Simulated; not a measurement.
# Ge5Pt: one candidate of a structure search, part 2 of 2

Where does this trial cell of Ge5Pt go when cell and atoms are let free?

DFT PBE, scalar-relativistic, plane waves, PAW.

## (4) Final relaxation

The end of the coarse run is made exact in the group found at a tolerance of 0.06 Å and reduced to its primitive cell.

The input, input.yaml:

```yaml
crystal:
  lattice:
    - [0.0, 3.8744762935, 3.8744762935]
    - [3.8744762935, 0.0, 3.8744762935]
    - [3.8744762935, 3.8744762935, 0.0]
  atoms:
    - { symbol: Ge, position: [0.3752240567, 0.3752240567, 0.8743278299] }
    - { symbol: Ge, position: [0.3752240567, 0.8743278299, 0.3752240567] }
    - { symbol: Ge, position: [0.8743278299, 0.3752240567, 0.3752240567] }
    - { symbol: Ge, position: [0.3752240567, 0.3752240567, 0.3752240567] }
    - { symbol: Ge, position: [0.75, 0.75, 0.75] }
    - { symbol: Pt, position: [0.0, 0.0, 0.0] }
basis:
  ecutwfc: 420
kpoints:
  mp_grid: { grid: [8, 8, 8] }
hamiltonian:
  xc: pbe
scf:
  occupations: { method: gaussian, width: 0.1 }
output:
  forces: true
  stress: true
  eigenvalues: true
  write_density: true
  write_potential: true
  elf: true
  volumetric_format: npy
relax:
  adjacent_minimum: "off"
  f_tol: 0.01
  max_steps: 80
  cell: { stress_tol: 0.05 }
```

Launch:

```bash
$ dft run input.yaml --threads 1 --pin off --max-ram 2560MiB --backend cpu --events-out ev --progress --plain --runs-dir out
```

Standard output, shortened:

```text
Warning: RAYON_NUM_THREADS=1 ignored (pool sized by the plan → 1); use --threads N
[...]
Pseudopotentials: kind: paw
Pseudopotential: Ge, paw, valence charge 14, recommended cutoff 420 eV (normal), Ge.paw
Pseudopotential: Pt, paw, valence charge 18, recommended cutoff 420 eV (normal), Pt.paw
Functional definition: PBE
[...]
Crystal: 6 atoms, lattice volume = 116.324 Å³
Basis set: ecut = 420 eV, 2229 PW (Γ), exchange–correlation on 80×80×80 points (8 copies of the dense FFT grid, shifted against one another)
Bands: 53, of which v1, the nominal top of the filled ones, is band 44 counted from 1 (43 counted from 0)
Symmetry: 24 space group operations
Space group: F-43m (ITA 216), of the structure as read, at distance tolerance 4.9e-5 Å
k-points: 29 of 512 (time reversal used)
[...]
  P = ⅓ Tr σ = 0.0453 GPa (0.453 kbar)
--- Band table (eV; the first three rows and the last of 29) ---
[...]
--- Relaxed structure (2 steps of the walk, 2 accepted, 1 SCFs on fresh bases) ---
  F+E_penalty+E_count = -33995.08175849 eV   max|allowed force component| = 6.809e-3 eV/Å   (the final SCF, on the basis selected at the relaxed cell)
  cell:  # Å, volume = 116.0670 Å³
    - [3.5667604230269127e-34, 3.871621754148061, 3.871621754148061]
    - [3.871621754148061, 1.0700281269080738e-33, 3.871621754148061]
    - [3.871621754148061, 3.871621754148061, 8.152595252632943e-34]
  atoms:
    - { symbol: Ge, position: [0.37495629614706777, 0.37495629614706777, 0.8751311115587967] }
    - { symbol: Ge, position: [0.37495629614706777, 0.8751311115587967, 0.3749562961470677] }
    - { symbol: Ge, position: [0.8751311115587967, 0.37495629614706777, 0.3749562961470677] }
    - { symbol: Ge, position: [0.37495629614706777, 0.37495629614706777, 0.37495629614706777] }
    - { symbol: Ge, position: [0.75, 0.75, 0.75] }
    - { symbol: Pt, position: [-9.327730944389351e-21, -9.32773094438968e-21, 2.798319283316834e-20] }
```

It took 34 s on 1 thread of Intel Xeon 6975P-C (Granite Rapids), shared host; peak memory 0.5 GiB.

The steps of the relaxation:

| step | E - E(step 1) (eV/cell) | largest force component (eV/Å) | pressure (GPa) | volume (Å³) |
| --- | --- | --- | --- | --- |
| 1 | 0.0000 | 0.0301 | -0.12 | 116.32 |
| 2 | -0.0004 | 0.0068 | 0.05 | 116.07 |
| 3 | -0.0004 | 0.0068 | 0.05 | 116.07 |

Step 1 is the start. Step 3 repeats the geometry before it on a plane-wave basis chosen anew for that cell, so its energy need not be comparable with the rows above.

Lengths and angles in the start's conventional setting:

|  | before | after | change |
| --- | --- | --- | --- |
| a (Å) | 7.749 | 7.743 | -0.1 % |
| b (Å) | 7.749 | 7.743 | -0.1 % |
| c (Å) | 7.749 | 7.743 | -0.1 % |
| volume (Å³/atom) | 19.39 | 19.34 | -0.2 % |
| shortest distance (Å) | 2.735 | 2.737 | +0.1 % |
| space group (0.01 Å) | F-43m | F-43m | same |

Forces and stress were held to the start's 24 operations: a distortion of lower symmetry was not tested.

The maps below are laid out on this run's own conventional cell (a, b, c = 7.743, 7.743, 7.743 Å).

Density in a lattice plane of the grid's cell (edges 7.74 and 7.74 Å, at 0.125 of the third edge), which holds Ge.

Ten even steps from '0' (0.10 e/Å³) to '9' (36.92 e/Å³):
```
000000000000000000000000
000000003930000000000000
000000003930000000000000
000000000000000000000000
000000000000000000000000
000000000000000000000000
003930000000000000000000
003930000000000000000000
000000000000000000000000
000000000000000000000000
000000000000000000000000
000000000000000000003930
000000000000000000003930
000000000000000000000000
000000000000000000000000
000000000000000000000000
000000000000003930000000
000000000000003930000000
000000000000000000000000
000000000000000000000000
```
Columns run along the first of these edges and rows up along the second, over one cell in 24 and 20 even steps from the bottom left corner. Atoms in the plane (fractional): Ge at (0.13, 0.63), Ge at (0.63, 0.13), Ge at (0.37, 0.87), Ge at (0.87, 0.37).

ELF in the same plane.

Ten even steps from '0' (0.04) to '9' (0.44):
```
765446996469987765333456
554347960006985444443455
443347960006984468986434
346678996469964699999633
689999999998644799999744
996469987664333699999646
960006974334443468986448
960006974345555434444458
996469964456765433356778
999999643567876534699999
987765333456765446996469
985444443455554347960006
984468986434443347960006
964699999633346678996469
644799999744689999999998
333699999646996469987664
443468986448960006974334
555434444458960006974345
765433356778996469964456
876534699999999999643567
```
Columns run along the first of these edges and rows up along the second, over one cell in 24 and 20 even steps from the bottom left corner. Atoms in the plane (fractional): Ge at (0.13, 0.63), Ge at (0.63, 0.13), Ge at (0.37, 0.87), Ge at (0.87, 0.37).

Both are smooth fields of the valence electrons: close to the nuclei they are not physical.

## (5) A further run, with the input changed

The input, input.yaml:

```yaml
crystal:
  lattice:
    - [0.0, 3.8716217541, 3.8716217541]
    - [3.8716217541, 0.0, 3.8716217541]
    - [3.8716217541, 3.8716217541, 0.0]
  atoms:
    - { symbol: Ge, position: [0.3749562961, 0.3749562961, 0.8751311116] }
    - { symbol: Ge, position: [0.3749562961, 0.8751311116, 0.3749562961] }
    - { symbol: Ge, position: [0.8751311116, 0.3749562961, 0.3749562961] }
    - { symbol: Ge, position: [0.3749562961, 0.3749562961, 0.3749562961] }
    - { symbol: Ge, position: [0.75, 0.75, 0.75] }
    - { symbol: Pt, position: [0.0, 0.0, 0.0] }
basis:
  ecutwfc: 420
kpoints:
  mp_grid: { grid: [8, 8, 8] }
hamiltonian:
  xc: pbe
scf:
  occupations: { method: gaussian, width: 5.0 }
  max_iter: 80
output:
  forces: true
  eigenvalues: true
  stress: true
```

Launch:

```bash
$ dft run input.yaml --threads 1 --pin off --max-ram 2560MiB --backend cpu --events-out ev --progress --plain --runs-dir out
```

Standard output, shortened:

```text
Warning: RAYON_NUM_THREADS=1 ignored (pool sized by the plan → 1); use --threads N
band count auto-derived: 95 (N_el = 88.0; filled up to band 44; 53 by the electrons, moments and atoms)
[...]
[... 4 set-up lines as earlier in the session ...]
[...]
Crystal: 6 atoms, lattice volume = 116.067 Å³
Basis set: ecut = 420 eV, 2229 PW (Γ), exchange–correlation on 80×80×80 points (8 copies of the dense FFT grid, shifted against one another)
Bands: 95, of which v1, the nominal top of the filled ones, is band 44 counted from 1 (43 counted from 0)
[... 2 set-up lines as earlier in the session ...]
k-points: 29 of 512 (time reversal used)
[...]
SCF iter   9: F=-34015.539175 eV  HF=-34015.539175 eV  |F-HF|=3.17e-8  |Δ(HF+E_count)|=   1.28e-7  Δρ=4.94e-6  dr2=2.24e-8  ethr=1.14e-10  ⟨swp⟩=7.6  Hψ=9541  notcnv=0
[...]
SCF converged after 9 iterations
Free energy (F): -34015.539175 eV
[...]
E sigma→0 (E₀):  -33995.779997 eV
Entropy (-TS):   -39.518357 eV (-6586.393 meV/atom)
Fermi energy:    11.781365 eV
[...]
--- Forces (eV/Å), atoms counted from 1 ---
  atom   1  Ge    -0.00138152    -0.00138152     0.00138152
  atom   2  Ge    -0.00138152     0.00138152    -0.00138152
  atom   3  Ge     0.00138152    -0.00138152    -0.00138152
  atom   4  Ge     0.00138152     0.00138152     0.00138152
  atom   5  Ge     0.00000000    -0.00000000     0.00000000
  atom   6  Pt    -0.00000000     0.00000000     0.00000000
[...]
--- Stress (GPa, compression-positive) ---
       19.760777       0.000000      -0.000000
       -0.000000      19.760777       0.000000
       -0.000000       0.000000      19.760777
  P = ⅓ Tr σ = 19.7608 GPa (197.608 kbar)
--- Band table (eV; the first three rows and the last of 29) ---
[...]
```

Run time: 16 s. Hardware: 1 thread of Intel Xeon 6975P-C (Granite Rapids), shared host; peak memory 0.6 GiB.

## (6) Checking the result

The run converged and reported no error. It gives a pressure of 20 GPa, far from the sound run.

Look at the input: scf.occupations.width is 5.0. Occupations are smeared over electronvolts, wider than many features of the bands.

To undo it: set scf.occupations.width to 0.1.

```tsv
run	ending	energy change	pressure (GPa)	gap (eV)	force (eV/Å)	cycles	time
step 4	converged	0	0.0	0.00	0.01	-	34 s
altered	converged	-118.1 meV/atom (σ→0)	19.8	0.00	0.00	9	16 s
```

Changing the smearing moves the energy by -118.1 meV/atom (σ→0 values), and the pressure goes from 0.0 to 19.8 GPa.

## (7) Summary of results

This closing draws on all 2 parts. Changes of volume or cell count from the first structure of part 1.

| quantity | value |
| --- | --- |
| symmetry at the end (tolerance 0.05 Å) | space group F-43m (No. 216) |
| conventional cell | a = 7.743 Å, b = 7.743 Å, c = 7.743 Å, α = 90.00°, β = 90.00°, γ = 90.00° |
| volume | 19.34 Å³/atom |
| energy over the elements | +0.48 eV/atom |
| gap on the mesh | none (metal) |

**Reading.** The space group F-43m (No. 216) is kept, and the volume per atom grows by 6.5 % from the first guess. With a positive formation energy it can't be a ground state. No finished test with a distortion of lower symmetry is shown, so the end may be a saddle point. The runs treat Pt without spin-orbit coupling.
